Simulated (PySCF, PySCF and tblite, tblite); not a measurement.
# C4H9NSe: a scan of pyramidal angle, part 2 of 4

PySCF and tblite. Atoms count from 0. The steps go on from the part before.

### Step 9. Shieldings, coordinate held at -24.3: revPBE/pcSseg-1 in chloroform

What the job is given:

```
{"job": {"kind": "nmr", "xc": "revPBE", "basis": "pcSseg-1", "solvent": "chloroform", "every": 1, "pop": false}, "charge": 0, "multiplicity": 1}
C      1.382643     0.256628    -0.033612
C      1.100428    -1.246781     0.012600
Se    -0.515096    -1.679977    -1.036654
C     -1.626766    -0.307481    -0.154013
C     -0.919661     1.049626    -0.173503
N      0.338631     1.074217     0.520371
H      1.523049     0.561389    -1.076443
H      2.306995     0.462809     0.513960
H      0.927067    -1.586000     1.036645
H      1.917927    -1.819686    -0.424717
H     -2.569737    -0.272893    -0.699354
H     -1.811195    -0.643426     0.869209
H     -0.729602     1.338280    -1.213096
H     -1.575048     1.799679     0.278883
H      0.270041     1.052395     1.527332
```

Standard output:

```text
coarse grid: 55424 points
cycle   1  E = -2613.5262388919  dE = -5.194e-01  |g| = 9.205e-01  |ddm| = 3.631e+00
cycle   2  E = -2613.4178721905  dE =  1.084e-01  |g| = 9.917e-01  |ddm| = 1.452e+00
cycle   3  E = -2613.5748618382  dE = -1.570e-01  |g| = 3.217e-01  |ddm| = 1.264e+00
cycle   4  E = -2613.6013509456  dE = -2.649e-02  |g| = 4.698e-02  |ddm| = 3.805e-01
cycle   5  E = -2613.6017564242  dE = -4.055e-04  |g| = 1.973e-02  |ddm| = 5.214e-02
cycle   6  E = -2613.6018473277  dE = -9.090e-05  |g| = 3.433e-03  |ddm| = 2.018e-02
cycle   7  E = -2613.6018489327  dE = -1.605e-06  |g| = 1.546e-03  |ddm| = 4.363e-03
final grid: 117248 points
cycle   8  E = -2613.6018021458  dE =  6.620e-07  |g| = 2.573e-03  |ddm| = 4.969e-03
cycle   9  E = -2613.6017997234  dE =  2.422e-06  |g| = 4.377e-03  |ddm| = 5.999e-03
cycle  10  E = -2613.6018034355  dE = -3.712e-06  |g| = 3.658e-04  |ddm| = 3.700e-03
cycle  11  E = -2613.6018034680  dE = -3.244e-08  |g| = 3.403e-05  |ddm| = 3.466e-04
cycle  12  E = -2613.6018034683  dE = -3.147e-10  |g| = 1.482e-05  |ddm| = 6.461e-05
converged SCF energy = -2613.6018034683

GIAO shielding tensors (ppm)
atom      isotropic    diamagn.    paramagn.     s11        s22        s33       span
  0 C      128.458     243.523    -115.065    116.111    131.142    138.120     22.009
  1 C      150.614     247.880     -97.266    133.443    155.077    163.323     29.880
  2 Se    1504.664    2998.092   -1493.429   1163.304   1541.614   1809.074    645.770
  3 C      150.617     247.876     -97.259    133.489    155.073    163.290     29.801
  4 C      128.458     243.520    -115.062    116.092    131.130    138.150     22.058
  5 N      215.938     320.908    -104.970    176.156    207.631    264.028     87.873
  6 H       28.396      29.296      -0.900     23.994     28.046     33.146      9.152
  7 H       28.012      28.405      -0.394     22.527     27.185     34.322     11.795
  8 H       28.959      30.233      -1.274     23.598     27.503     35.776     12.178
  9 H       29.771      29.355       0.416     25.291     27.162     36.860     11.569
 10 H       29.771      29.352       0.419     25.293     27.162     36.858     11.565
 11 H       28.956      30.229      -1.273     23.589     27.503     35.777     12.187
 12 H       28.393      29.292      -0.899     23.986     28.045     33.147      9.162
 13 H       28.012      28.407      -0.395     22.526     27.188     34.322     11.795
 14 H       31.039      33.462      -2.424     24.075     29.067     39.974     15.899
```

Run time: 19 s. Hardware: 1 thread of Arm Neoverse V1, shared host; peak memory 0.77 GiB.

In short: HOMO -4.50 eV, LUMO -0.28 eV; dipole 2.07 D.

### Step 10. Shieldings, coordinate held at 32.9: revPBE/pcSseg-1 in chloroform

What the job is given:

```
{"job": {"kind": "nmr", "xc": "revPBE", "basis": "pcSseg-1", "solvent": "chloroform", "every": 1, "pop": false}, "charge": 0, "multiplicity": 1}
C      1.347109     0.199497     0.062851
C      1.059168    -1.289899    -0.024230
Se    -0.493924    -1.633396    -1.179403
C     -1.619682    -0.364518    -0.185531
C     -0.937480     0.988792    -0.075938
N      0.264264     0.896103     0.732163
H      1.526411     0.592981    -0.955285
H      2.258764     0.345295     0.649916
H      0.827009    -1.692838     0.962468
H      1.903111    -1.827432    -0.455833
H     -2.563723    -0.285421    -0.724176
H     -1.790669    -0.787517     0.805338
H     -0.725364     1.370273    -1.092421
H     -1.623263     1.686677     0.413640
H      0.567099     1.822091     1.011770
```

Standard output:

```text
coarse grid: 55424 points
cycle   1  E = -2613.5290812771  dE = -5.200e-01  |g| = 9.184e-01  |ddm| = 3.646e+00
cycle   2  E = -2613.4094921990  dE =  1.196e-01  |g| = 1.012e+00  |ddm| = 1.391e+00
cycle   3  E = -2613.5738704423  dE = -1.644e-01  |g| = 3.388e-01  |ddm| = 1.241e+00
cycle   4  E = -2613.6032400326  dE = -2.937e-02  |g| = 4.693e-02  |ddm| = 3.819e-01
cycle   5  E = -2613.6036206593  dE = -3.806e-04  |g| = 1.480e-02  |ddm| = 4.281e-02
cycle   6  E = -2613.6036716317  dE = -5.097e-05  |g| = 3.261e-03  |ddm| = 1.528e-02
cycle   7  E = -2613.6036733682  dE = -1.736e-06  |g| = 1.499e-03  |ddm| = 4.175e-03
final grid: 117248 points
cycle   8  E = -2613.6035983963  dE =  8.076e-07  |g| = 2.669e-03  |ddm| = 4.947e-03
cycle   9  E = -2613.6035950613  dE =  3.335e-06  |g| = 4.891e-03  |ddm| = 6.798e-03
cycle  10  E = -2613.6035998045  dE = -4.743e-06  |g| = 2.609e-04  |ddm| = 4.225e-03
cycle  11  E = -2613.6035998200  dE = -1.547e-08  |g| = 3.122e-05  |ddm| = 2.763e-04
cycle  12  E = -2613.6035998202  dE = -2.369e-10  |g| = 1.446e-05  |ddm| = 5.465e-05
converged SCF energy = -2613.6035998202

GIAO shielding tensors (ppm)
atom      isotropic    diamagn.    paramagn.     s11        s22        s33       span
  0 C      125.915     244.663    -118.748    109.561    128.823    139.361     29.799
  1 C      147.729     245.991     -98.263    138.056    148.698    156.431     18.375
  2 Se    1503.152    2998.024   -1494.871   1126.699   1579.469   1803.289    676.589
  3 C      147.680     246.001     -98.321    137.951    148.687    156.402     18.451
  4 C      125.894     244.670    -118.776    109.538    128.806    139.338     29.801
  5 N      199.149     317.931    -118.782    186.553    188.902    221.993     35.441
  6 H       28.502      29.459      -0.957     24.150     27.794     33.560      9.410
  7 H       28.160      28.687      -0.527     23.611     26.805     34.063     10.452
  8 H       28.600      29.300      -0.700     23.137     26.946     35.718     12.581
  9 H       29.450      28.768       0.682     24.255     27.046     37.048     12.793
 10 H       29.445      28.768       0.677     24.251     27.043     37.041     12.790
 11 H       28.600      29.302      -0.703     23.147     26.940     35.712     12.566
 12 H       28.501      29.457      -0.957     24.155     27.793     33.555      9.400
 13 H       28.160      28.688      -0.528     23.613     26.804     34.062     10.450
 14 H       30.158      31.648      -1.491     21.368     28.391     40.714     19.346
```

Wall time 18 s (1 thread of Arm Neoverse V1, shared host); peak memory 0.77 GiB.

This run: HOMO -4.85 eV, LUMO -0.31 eV; dipole 2.49 D.

### Step 11. Shieldings, coordinate held at 12.4: revPBE/pcSseg-1 in chloroform

What the job is given:

```
{"job": {"kind": "nmr", "xc": "revPBE", "basis": "pcSseg-1", "solvent": "chloroform", "every": 1, "pop": false}, "charge": 0, "multiplicity": 1}
C      1.373071     0.212406     0.019597
C      1.071238    -1.282204    -0.020086
Se    -0.496902    -1.635434    -1.154772
C     -1.625174    -0.350846    -0.181829
C     -0.945179     1.013086    -0.119405
N      0.291499     0.950265     0.601092
H      1.583451     0.553328    -1.011953
H      2.272295     0.374035     0.618946
H      0.840945    -1.659118     0.977854
H      1.904199    -1.842217    -0.444826
H     -2.575137    -0.294867    -0.713081
H     -1.783972    -0.752573     0.820303
H     -0.789201     1.373031    -1.154129
H     -1.611615     1.715817     0.386398
H      0.490694     1.646590     1.290307
```

Standard output:

```text
coarse grid: 55424 points
cycle   1  E = -2613.5200775323  dE = -4.906e-01  |g| = 9.253e-01  |ddm| = 3.649e+00
cycle   2  E = -2613.3890821607  dE =  1.310e-01  |g| = 1.041e+00  |ddm| = 1.548e+00
cycle   3  E = -2613.5684236467  dE = -1.793e-01  |g| = 3.354e-01  |ddm| = 1.385e+00
cycle   4  E = -2613.5971589615  dE = -2.874e-02  |g| = 4.498e-02  |ddm| = 3.924e-01
cycle   5  E = -2613.5974910298  dE = -3.321e-04  |g| = 1.437e-02  |ddm| = 4.158e-02
cycle   6  E = -2613.5975385942  dE = -4.756e-05  |g| = 3.674e-03  |ddm| = 1.557e-02
cycle   7  E = -2613.5975408621  dE = -2.268e-06  |g| = 1.543e-03  |ddm| = 4.710e-03
final grid: 117248 points
cycle   8  E = -2613.5974803841  dE =  8.529e-07  |g| = 2.754e-03  |ddm| = 5.486e-03
cycle   9  E = -2613.5974769214  dE =  3.463e-06  |g| = 5.001e-03  |ddm| = 7.186e-03
cycle  10  E = -2613.5974818846  dE = -4.963e-06  |g| = 2.992e-04  |ddm| = 4.487e-03
cycle  11  E = -2613.5974819059  dE = -2.127e-08  |g| = 3.372e-05  |ddm| = 3.014e-04
cycle  12  E = -2613.5974819062  dE = -3.097e-10  |g| = 1.493e-05  |ddm| = 6.124e-05
converged SCF energy = -2613.5974819062

GIAO shielding tensors (ppm)
atom      isotropic    diamagn.    paramagn.     s11        s22        s33       span
  0 C      129.409     242.889    -113.481    114.373    135.369    138.483     24.110
  1 C      147.844     246.457     -98.613    132.120    152.997    158.415     26.295
  2 Se    1506.713    2998.101   -1491.388   1158.935   1554.194   1807.010    648.075
  3 C      147.890     246.458     -98.568    132.143    153.062    158.466     26.322
  4 C      129.411     242.885    -113.474    114.367    135.367    138.500     24.133
  5 N      223.257     321.763     -98.506    183.030    237.647    249.092     66.062
  6 H       28.295      28.758      -0.463     23.420     27.881     33.585     10.165
  7 H       28.162      28.390      -0.228     23.369     26.995     34.122     10.754
  8 H       28.805      29.560      -0.755     23.254     27.168     35.993     12.739
  9 H       29.644      28.972       0.672     24.820     27.131     36.982     12.162
 10 H       29.645      28.971       0.675     24.820     27.129     36.987     12.166
 11 H       28.808      29.563      -0.755     23.257     27.170     35.997     12.740
 12 H       28.295      28.756      -0.461     23.416     27.884     33.585     10.169
 13 H       28.164      28.391      -0.227     23.367     27.000     34.124     10.757
 14 H       30.078      32.889      -2.811     21.407     27.432     41.396     19.989
```

Run time: 18 s. Hardware: 1 thread of Arm Neoverse V1, shared host; peak memory 0.77 GiB.

In short: HOMO -4.48 eV, LUMO -0.25 eV; dipole 2.85 D.

### Step 12. Shieldings, coordinate held at -12.8: revPBE/pcSseg-1 in chloroform

What the job is given:

```
{"job": {"kind": "nmr", "xc": "revPBE", "basis": "pcSseg-1", "solvent": "chloroform", "every": 1, "pop": false}, "charge": 0, "multiplicity": 1}
C      1.381808     0.241509    -0.019417
C      1.102573    -1.264588     0.002657
Se    -0.513935    -1.672796    -1.055641
C     -1.639842    -0.317947    -0.163206
C     -0.929815     1.039448    -0.158522
N      0.320521     1.023220     0.535471
H      1.532935     0.555452    -1.061130
H      2.300009     0.444361     0.538091
H      0.928500    -1.620869     1.020338
H      1.918355    -1.830111    -0.447294
H     -2.576163    -0.278417    -0.719600
H     -1.832885    -0.668370     0.853077
H     -0.743758     1.341550    -1.198133
H     -1.582959     1.783291     0.305378
H      0.341741     1.255459     1.509444
```

Standard output:

```text
coarse grid: 55424 points
cycle   1  E = -2613.5209502470  dE = -5.044e-01  |g| = 9.238e-01  |ddm| = 3.637e+00
cycle   2  E = -2613.4016614749  dE =  1.193e-01  |g| = 1.017e+00  |ddm| = 1.543e+00
cycle   3  E = -2613.5704675939  dE = -1.688e-01  |g| = 3.255e-01  |ddm| = 1.361e+00
cycle   4  E = -2613.5975452056  dE = -2.708e-02  |g| = 4.494e-02  |ddm| = 3.895e-01
cycle   5  E = -2613.5979021036  dE = -3.569e-04  |g| = 1.665e-02  |ddm| = 4.735e-02
cycle   6  E = -2613.5979672501  dE = -6.515e-05  |g| = 3.673e-03  |ddm| = 1.786e-02
cycle   7  E = -2613.5979692945  dE = -2.044e-06  |g| = 1.554e-03  |ddm| = 4.699e-03
final grid: 117248 points
cycle   8  E = -2613.5979233439  dE =  7.345e-07  |g| = 2.650e-03  |ddm| = 5.354e-03
cycle   9  E = -2613.5979205461  dE =  2.798e-06  |g| = 4.625e-03  |ddm| = 6.547e-03
cycle  10  E = -2613.5979247126  dE = -4.166e-06  |g| = 3.590e-04  |ddm| = 4.074e-03
cycle  11  E = -2613.5979247441  dE = -3.150e-08  |g| = 3.324e-05  |ddm| = 3.424e-04
cycle  12  E = -2613.5979247444  dE = -3.065e-10  |g| = 1.425e-05  |ddm| = 6.416e-05
converged SCF energy = -2613.5979247444

GIAO shielding tensors (ppm)
atom      isotropic    diamagn.    paramagn.     s11        s22        s33       span
  0 C      129.217     242.952    -113.734    114.974    134.233    138.445     23.472
  1 C      150.476     247.353     -96.877    132.978    154.410    164.040     31.062
  2 Se    1504.312    2997.956   -1493.643   1184.589   1523.322   1805.026    620.437
  3 C      150.468     247.359     -96.892    132.995    154.414    163.995     31.000
  4 C      129.215     242.946    -113.731    114.959    134.206    138.479     23.520
  5 N      228.541     322.131     -93.590    178.843    237.577    269.202     90.359
  6 H       28.271      29.028      -0.758     23.440     28.160     33.213      9.773
  7 H       28.005      28.313      -0.308     22.677     27.150     34.188     11.511
  8 H       28.966      29.992      -1.026     23.524     27.464     35.910     12.386
  9 H       29.857      29.287       0.570     25.362     27.208     37.001     11.639
 10 H       29.857      29.288       0.569     25.361     27.209     37.000     11.639
 11 H       28.964      29.994      -1.029     23.516     27.467     35.910     12.394
 12 H       28.269      29.023      -0.754     23.432     28.160     33.215      9.783
 13 H       28.006      28.313      -0.307     22.679     27.152     34.187     11.508
 14 H       30.650      33.571      -2.921     22.934     28.036     40.981     18.047
```

Run time: 18 s. Hardware: 1 thread of Arm Neoverse V1, shared host; peak memory 0.77 GiB.

Key values: HOMO -4.37 eV, LUMO -0.23 eV; dipole 2.52 D.

### Step 13. Shieldings, coordinate held at -32.8: revPBE/pcSseg-1 in chloroform

What the job is given:

```
{"job": {"kind": "nmr", "xc": "revPBE", "basis": "pcSseg-1", "solvent": "chloroform", "every": 1, "pop": false}, "charge": 0, "multiplicity": 1}
C      1.379710     0.266044    -0.042051
C      1.091263    -1.232456     0.022577
Se    -0.517197    -1.683963    -1.026207
C     -1.610800    -0.299948    -0.142780
C     -0.908771     1.056057    -0.181147
N      0.354755     1.118152     0.522753
H      1.518154     0.565255    -1.085698
H      2.311323     0.469450     0.496229
H      0.914832    -1.558902     1.050955
H      1.912691    -1.808873    -0.402818
H     -2.561019    -0.265656    -0.675666
H     -1.785285    -0.626857     0.885820
H     -0.720537     1.339264    -1.221530
H     -1.571166     1.807330     0.261802
H      0.215256     0.887492     1.502899
```

Standard output:

```text
coarse grid: 55424 points
cycle   1  E = -2613.5298773015  dE = -5.341e-01  |g| = 9.162e-01  |ddm| = 3.625e+00
cycle   2  E = -2613.4306782334  dE =  9.920e-02  |g| = 9.685e-01  |ddm| = 1.353e+00
cycle   3  E = -2613.5769131100  dE = -1.462e-01  |g| = 3.194e-01  |ddm| = 1.172e+00
cycle   4  E = -2613.6030438854  dE = -2.613e-02  |g| = 4.944e-02  |ddm| = 3.736e-01
cycle   5  E = -2613.6035041397  dE = -4.603e-04  |g| = 2.219e-02  |ddm| = 5.607e-02
cycle   6  E = -2613.6036169712  dE = -1.128e-04  |g| = 3.331e-03  |ddm| = 2.164e-02
cycle   7  E = -2613.6036184556  dE = -1.484e-06  |g| = 1.516e-03  |ddm| = 4.134e-03
final grid: 117248 points
cycle   8  E = -2613.6035787975  dE =  6.044e-07  |g| = 2.485e-03  |ddm| = 4.797e-03
cycle   9  E = -2613.6035766131  dE =  2.184e-06  |g| = 4.174e-03  |ddm| = 5.510e-03
cycle  10  E = -2613.6035800148  dE = -3.402e-06  |g| = 3.575e-04  |ddm| = 3.363e-03
cycle  11  E = -2613.6035800453  dE = -3.054e-08  |g| = 3.390e-05  |ddm| = 3.368e-04
cycle  12  E = -2613.6035800456  dE = -3.160e-10  |g| = 1.535e-05  |ddm| = 6.430e-05
converged SCF energy = -2613.6035800456

GIAO shielding tensors (ppm)
atom      isotropic    diamagn.    paramagn.     s11        s22        s33       span
  0 C      127.468     244.058    -116.590    116.627    127.673    138.104     21.477
  1 C      149.865     248.212     -98.347    133.188    155.400    161.007     27.819
  2 Se    1504.844    2998.239   -1493.395   1136.406   1567.168   1810.957    674.551
  3 C      149.817     248.218     -98.401    133.119    155.385    160.947     27.828
  4 C      127.455     244.053    -116.598    116.627    127.591    138.147     21.520
  5 N      203.401     319.893    -116.492    174.251    179.906    256.047     81.796
  6 H       28.537      29.497      -0.960     24.523     27.924     33.163      8.640
  7 H       28.047      28.523      -0.476     22.530     27.217     34.394     11.864
  8 H       28.895      30.329      -1.435     23.574     27.476     35.634     12.060
  9 H       29.624      29.343       0.281     25.090     27.080     36.701     11.612
 10 H       29.622      29.345       0.276     25.089     27.081     36.695     11.606
 11 H       28.894      30.336      -1.442     23.572     27.480     35.631     12.058
 12 H       28.534      29.489      -0.955     24.515     27.922     33.166      8.651
 13 H       28.047      28.523      -0.476     22.535     27.213     34.391     11.856
 14 H       31.292      33.323      -2.031     25.277     29.821     38.778     13.501
```

Wall time 18 s (1 thread of Arm Neoverse V1, shared host); peak memory 0.77 GiB.

This run: HOMO -4.64 eV, LUMO -0.34 eV; dipole 1.69 D.

(Continued in part 3 of 4.)
